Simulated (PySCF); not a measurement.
# C₄H₁₃NSi₂: a tour of settings, part 2 of 2

PySCF 2.14.0. Atoms count from 0.

## Step 5: TDDFT and polarisability: B97-2/ANO-RCC-VDZP in cyclohexane

Job settings and geometry (Å):

```
{"job": {"kind": "uv", "xc": "B97-2", "basis": "ANO-RCC-VDZP", "solvent": "cyclohexane", "nstates": 6, "ntriplets": 0, "tda": false, "scf": {"damp": 0.1, "conv": 1e-08}}, "charge": 0, "multiplicity": 1}
Si     2.996871     0.228446    -0.933539
C      1.647928    -0.928378    -0.282952
Si     0.311163    -0.042868     0.726952
C     -1.307712    -0.993001     1.050512
C     -2.292708    -0.377449     0.058671
C     -1.933915     1.096765    -0.101189
N     -0.491759     1.141574    -0.225407
H      3.637759     0.910825     0.193742
H      2.434468     1.229497    -1.842285
H      4.012837    -0.543311    -1.659293
H      1.198726    -1.460539    -1.120479
H      2.108517    -1.685212     0.349856
H      0.879741     0.440002     2.002227
H     -1.250431    -2.070896     0.920310
H     -1.647221    -0.811771     2.069524
H     -2.176072    -0.865157    -0.910277
H     -3.329782    -0.493497     0.378223
H     -2.284540     1.665813     0.772262
H     -2.401787     1.523651    -0.994212
H     -0.117232     2.046186    -0.455681
```

Method: TDDFT B97-2/ANO-RCC-VDZP, vertical, IEF-PCM cyclohexane (non-equilibrium linear response), core orbitals frozen in the response.

Log:

```text
damping 0.10 in the first 6 cycles
final grid: 149512 points
cycle   1  E = -793.7066693318  dE =  5.472e-01  |g| = 5.661e-01  |ddm| = 5.825e+00
cycle   2  E = -793.6935806483  dE =  1.309e-02  |g| = 6.112e-01  |ddm| = 1.300e+00
cycle   3  E = -793.6679092976  dE =  2.567e-02  |g| = 7.107e-01  |ddm| = 1.392e+00
cycle   4  E = -793.6135885268  dE =  5.432e-02  |g| = 8.418e-01  |ddm| = 1.713e+00
cycle   5  E = -793.5515272253  dE =  6.206e-02  |g| = 1.022e+00  |ddm| = 1.945e+00
cycle   6  E = -793.1600896980  dE =  3.914e-01  |g| = 1.566e+00  |ddm| = 3.319e+00
cycle   7  E = -792.5814885329  dE =  5.786e-01  |g| = 2.345e+00  |ddm| = 4.013e+00
cycle   8  E = -793.7791454464  dE = -1.198e+00  |g| = 1.644e-01  |ddm| = 1.692e+00
cycle   9  E = -793.7848019248  dE = -5.656e-03  |g| = 8.783e-02  |ddm| = 2.746e-01
cycle  10  E = -793.7866763818  dE = -1.874e-03  |g| = 7.607e-03  |ddm| = 9.686e-02
cycle  11  E = -793.7866899186  dE = -1.354e-05  |g| = 3.397e-03  |ddm| = 1.417e-02
cycle  12  E = -793.7866929664  dE = -3.048e-06  |g| = 7.036e-04  |ddm| = 4.286e-03
cycle  13  E = -793.7866930878  dE = -1.213e-07  |g| = 2.272e-04  |ddm| = 9.170e-04
cycle  14  E = -793.7866931007  dE = -1.292e-08  |g| = 5.374e-05  |ddm| = 3.081e-04
cycle  15  E = -793.7866931014  dE = -7.619e-10  |g| = 1.305e-05  |ddm| = 7.141e-05
converged SCF energy = -793.7866931014

Static polarisability (au): isotropic 109.672, principal 95.598 101.889 131.528

Singlet excitations
state   eV       nm        f      main configurations
  1   5.6099    221.0   0.00173   H->L 0.87, H->L+2 0.09
  2   6.0462    205.1   0.02084   H->L+1 0.78, H->L+2 0.16
  3   6.1634    201.2   0.06405   H->L+2 0.71, H->L+1 0.16, H->L 0.11
  4   6.6712    185.8   0.03474   H->L+3 0.83
  5   6.7786    182.9   0.02305   H->L+4 0.87, H->L+3 0.10
  6   7.0616    175.6   0.01963   H->L+5 0.91
```

Wall time 46 s (1 thread of Arm Neoverse V2, shared host); peak memory 1 GiB.

The orbitals next to the gap, with their largest atomic shares:

| orbital | eV | atoms |
| --- | --- | --- |
| HOMO−3 | -8.89 | Si0 14 %, C5 14 %, C4 11 % |
| HOMO−2 | -8.35 | Si2 24 %, C1 18 %, H12 11 % |
| HOMO−1 | -7.65 | C3 28 %, Si2 21 %, C1 11 % |
| HOMO | -6.17 | N6 54 %, Si2 11 %, C5 10 % |
| LUMO | 0.42 | H19 11 %, Si0 10 %, H18 8 % |
| LUMO+1 | 0.79 | Si0 15 %, H17 11 %, H16 10 % |
| LUMO+2 | 0.83 | Si2 15 %, Si0 14 %, H13 10 % |

With each of the 6 states as a Gaussian band of 0.4 eV half-width at 1/e, the curve within the window shown has maxima at 199 nm (ε 3,800) L/(mol cm). Beyond the last state computed it falls off for lack of states. The curve at chosen wavelengths:

nm, ε (L/mol/cm) and a bar:
```
      168        636 #####
      171       1117 #########
      174       1694 #############
      177       2269 ##################
      181       2856 #######################
      184       3102 #########################
      187       3234 ##########################
      190       3352 ###########################
      193       3517 ############################
      196       3696 #############################
      200       3774 ##############################
      203       3595 #############################
      206       3197 #########################
      209       2647 #####################
      212       2045 ################
      215       1484 ############
      219        890 #######
      222        577 #####
      225        362 ###
      228        223 ##
      231        135 #
      234         82 #
      238         42 
      241         25 
      244         15 
      247          9
```

Ground-state properties from the same run:

| property | computed |
| --- | --- |
| dipole moment (D) | 0.94 |
| polarisability (Å³) | 16.25 |
| HOMO–LUMO gap (eV) | 6.59 |
| −ε(HOMO) (eV) | 6.17 |

## Step 6: TDDFT and polarisability: PW91/def2-SVPD in acetone

Settings changed since step 5:

```diff
@@ -1,2 +1,2 @@
-{"job": {"kind": "uv", "xc": "B97-2", "basis": "ANO-RCC-VDZP", "solvent": "cyclohexane", "nstates": 6, "ntriplets": 0, "tda": false, "scf": {"damp": 0.1, "conv": 1e-08}}, "charge": 0, "multiplicity": 1}
+{"job": {"kind": "uv", "xc": "PW91", "basis": "def2-SVPD", "solvent": "acetone", "nstates": 6, "ntriplets": 2, "tda": true}, "charge": 0, "multiplicity": 1}
 Si     2.996871     0.228446    -0.933539
```

With the program's defaults for keys left out, this is: TDA PW91/def2-SVPD, vertical, IEF-PCM acetone (non-equilibrium linear response), core orbitals frozen in the response.

Log:

```text
coarse grid: 16720 points
cycle   1  E = -793.2758554233  dE =  3.960e-01  |g| = 7.507e-01  |ddm| = 6.349e+00
cycle   2  E = -792.9323110593  dE =  3.435e-01  |g| = 1.353e+00  |ddm| = 4.213e+00
cycle   3  E = -793.4209310358  dE = -4.886e-01  |g| = 1.534e-01  |ddm| = 3.319e+00
cycle   4  E = -793.4253541859  dE = -4.423e-03  |g| = 7.845e-02  |ddm| = 3.807e-01
cycle   5  E = -793.4267929011  dE = -1.439e-03  |g| = 1.433e-02  |ddm| = 1.658e-01
cycle   6  E = -793.4268460246  dE = -5.312e-05  |g| = 3.962e-03  |ddm| = 4.291e-02
cycle   7  E = -793.4268506777  dE = -4.653e-06  |g| = 7.171e-04  |ddm| = 9.735e-03
final grid: 149512 points
cycle   8  E = -793.5612852077  dE = -6.501e-05  |g| = 1.097e-02  |ddm| = 2.347e-01
cycle   9  E = -793.5612207885  dE =  6.442e-05  |g| = 1.911e-02  |ddm| = 4.321e-02
cycle  10  E = -793.5613164427  dE = -9.565e-05  |g| = 1.382e-03  |ddm| = 2.903e-02
cycle  11  E = -793.5613168378  dE = -3.951e-07  |g| = 4.177e-04  |ddm| = 3.084e-03
cycle  12  E = -793.5613168769  dE = -3.904e-08  |g| = 7.636e-05  |ddm| = 1.022e-03
cycle  13  E = -793.5613168782  dE = -1.344e-09  |g| = 3.136e-05  |ddm| = 2.549e-04
cycle  14  E = -793.5613168785  dE = -2.490e-10  |g| = 6.959e-06  |ddm| = 6.358e-05
converged SCF energy = -793.5613168785

Static polarisability (au): isotropic 151.423, principal 137.137 143.926 173.206

Singlet excitations
state   eV       nm        f      main configurations
  1   5.0191    247.0   0.00556   H->L 1.00
  2   5.2699    235.3   0.05335   H->L+1 0.90, H->L+2 0.08
  3   5.3444    232.0   0.00928   H->L+2 0.92
  4   5.5958    221.6   0.00936   H->L+3 0.98
  5   5.9685    207.7   0.01932   H->L+4 0.99
  6   6.0280    205.7   0.02534   H->L+5 0.99

Triplet excitations (Tamm-Dancoff, eV): 4.8812 5.0892
```

Run time: 31 s. Hardware: 1 thread of Arm Neoverse V2, shared host; peak memory 0.9 GiB.

Key values: HOMO -5.21 eV, LUMO -0.26 eV; lowest singlet 5.02 eV.

## Step 7: Comparing the runs: electronic excitations

Excitations and ground-state properties, with basis size and wall time:

| run | lowest singlet (eV) | brightest (eV) | f | gap (eV) | α (Å³) | μ (D) | functions | time |
| --- | --- | --- | --- | --- | --- | --- | --- | --- |
| B97-2/ANO-RCC-VDZP in cyclohexane | 5.61 | 6.16 | 0.064 | 6.59 | 16.25 | 0.94 | 171 | 46 s |
| PW91/def2-SVPD in acetone | 5.02 | 5.27 | 0.053 | 4.96 | 22.44 | 1.14 | 252 | 31 s |

## Step 8: Results

This closing draws on all 2 parts.

| quantity | value |
| --- | --- |
| shieldings of C, H (PW91/def2-SVPD, dimethylsulfoxide, a mean where the table joins atoms) | C5 141.9, C4 162.9, C3 176.7, C1 193.4, H12 26.4, H7 27.7, H18 28.2, H17 28.6 ppm and more |
| largest coupling of the table (wB97X-D/cc-pVDZ) | ¹J(Si,H) Si2–H12, -167.2 Hz |
| lowest singlet (B97-2/ANO-RCC-VDZP) | 5.61 eV (221 nm), f = 0.002 |
| brightest single state of those computed | state 3, 6.16 eV, f = 0.064 |
| range of the lowest singlet | 5.02 to 5.61 eV |
| property runs in this session | 5, of which 1 failed and 0 gave unsound results |

Single values in the summary come from the first run of each kind that ended normally (PW91/def2-SVPD; B97-2/ANO-RCC-VDZP; wB97X-D/cc-pVDZ), which need not be the best level. At PW91/def2-SVPD: The largest span, 81 ppm, is at Si2, where the paramagnetic term is -479 ppm. Of the pairs tabulated at wB97X-D/cc-pVDZ, Si2–H12 couples most strongly (-167.2 Hz; Fermi contact -167.5 Hz). Couplings across rotatable bonds belong to this one conformer; where others are populated, the observed values are averages. The first singlet state (HOMO→LUMO 0.87, HOMO→LUMO+2 0.09) lies at 5.61 eV and is weak; of the 6 states computed, the strongest absorption comes from state 3 at 6.16 eV. The lowest singlet runs from 5.02 eV (PW91/def2-SVPD in acetone) to 5.61 eV (B97-2/ANO-RCC-VDZP in cyclohexane), while the orbital gap spans 4.96 to 6.59 eV. The lowest state need not be the same one in every run. Couplings from bases without tight functions are rough.
